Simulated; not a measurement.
**Th2CuSi3 (P-6m2): a single-point run**

Wanted: a converged single-point run for Th2CuSi3 (P-6m2), and a check of what comes out. The structure is shown as the input types it.

Program: an electronic-structure code. Level of theory: DFT PBE, scalar-relativistic, plane waves, PAW. These are calculated values, not measurements.

8 further runs of the same task are left out: 1 for a known fault of the program, 7 set aside as unsound or not needed.

### 1 The structure to begin with

Symmetry: P-6m2, No. 187, hexagonal system. The conventional cell has a = 4.153 Å, b = 4.153 Å, c = 8.138 Å, α = 90.00°, β = 90.00°, γ = 120.00°. Cu (site symmetry -6m2) has 3 Si at 2.40 Å as nearest neighbours. Si (site symmetry -6m2) has 3 Si at 2.40 Å and 6 Th at 3.12 Å as nearest neighbours. Si (site symmetry -6m2) has 3 Cu at 2.40 Å and 6 Th at 3.17 Å as nearest neighbours. Th (site symmetry 3m) has 9 Si at 3.12 to 3.17 Å and 3 Cu at 3.17 Å as nearest neighbours.

Coordinates:

```cif
data_structure
_symmetry_space_group_name_H-M 'P 1'
_symmetry_Int_Tables_number 1
_cell_length_a 4.1527
_cell_length_b 4.1527
_cell_length_c 8.1384
_cell_angle_alpha 90.000
_cell_angle_beta 90.000
_cell_angle_gamma 120.000
_cell_volume 121.54
loop_
_atom_site_label
_atom_site_type_symbol
_atom_site_fract_x
_atom_site_fract_y
_atom_site_fract_z
_atom_site_occupancy
Cu1 Cu 0.66667 0.33333 0.00000 1
Si1 Si 0.66667 0.33333 0.50000 1
Si2 Si 0.00000 0.00000 0.00000 1
Si3 Si 0.00000 0.00000 0.50000 1
Th1 Th 0.33333 0.66667 0.25468 1
Th2 Th 0.33333 0.66667 0.74532 1
```

### 2 Running it

File input.yaml:

```yaml
crystal:
  lattice:
    - [4.152650993007, 0.0, 0.0]
    - [-2.076325496503, 3.596301252994, 0.0]
    - [0.0, 0.0, 8.1384288632]
  atoms:
    - { symbol: Cu, position: [0.6666666666667, 0.3333333333333, 0.0], spin: 2.0 }
    - { symbol: Si, position: [0.6666666666667, 0.3333333333333, 0.5] }
    - { symbol: Si, position: [0.0, 0.0, 0.0] }
    - { symbol: Si, position: [0.0, 0.0, 0.5] }
    - { symbol: Th, position: [0.3333333333333, 0.6666666666667, 0.2546835347] }
    - { symbol: Th, position: [0.3333333333333, 0.6666666666667, 0.7453164653] }
basis:
  ecutwfc: 420
  ecutrho_ratio: 4
kpoints:
  mp_grid: { grid: [6, 6, 4] }
hamiltonian:
  xc: pbe
scf:
  occupations: { method: gaussian, width: 0.05 }
  max_iter: 60
output:
  forces: true
  stress: true
```

Run with:

```console
$ dft run input.yaml --threads 8 --pin off --max-ram 12288MiB --backend cpu --events-out ev --progress --plain --runs-dir out
```

Output:

```text
Error: inconsistent input (magnetization.spin_polarized): false but per-atom `spin:`, `per_species`, `initial_magnetization`, `magnetic_field`, or `spin_locking` is set
```

Run time: 0.02 s. Hardware: 8 threads of Arm Neoverse V2, shared host; peak memory 0.03 GiB.

### 3 Reading the log

The program refused the input before any cycle. The line that matters: «inconsistent input (magnetization.spin_polarized): false but per-atom `spin:`, `per_species`, `initial_magnetization`, `magnetic_field`, or `spin_locking` is set»

Moments need two spin channels, and the input asks for one.

What to do: make the spin settings agree.

### 4 Results

```
quantity                              value
  ending                            refused
   cause  moments without spin polarisation
```

What this shows: No usable result came of this input.
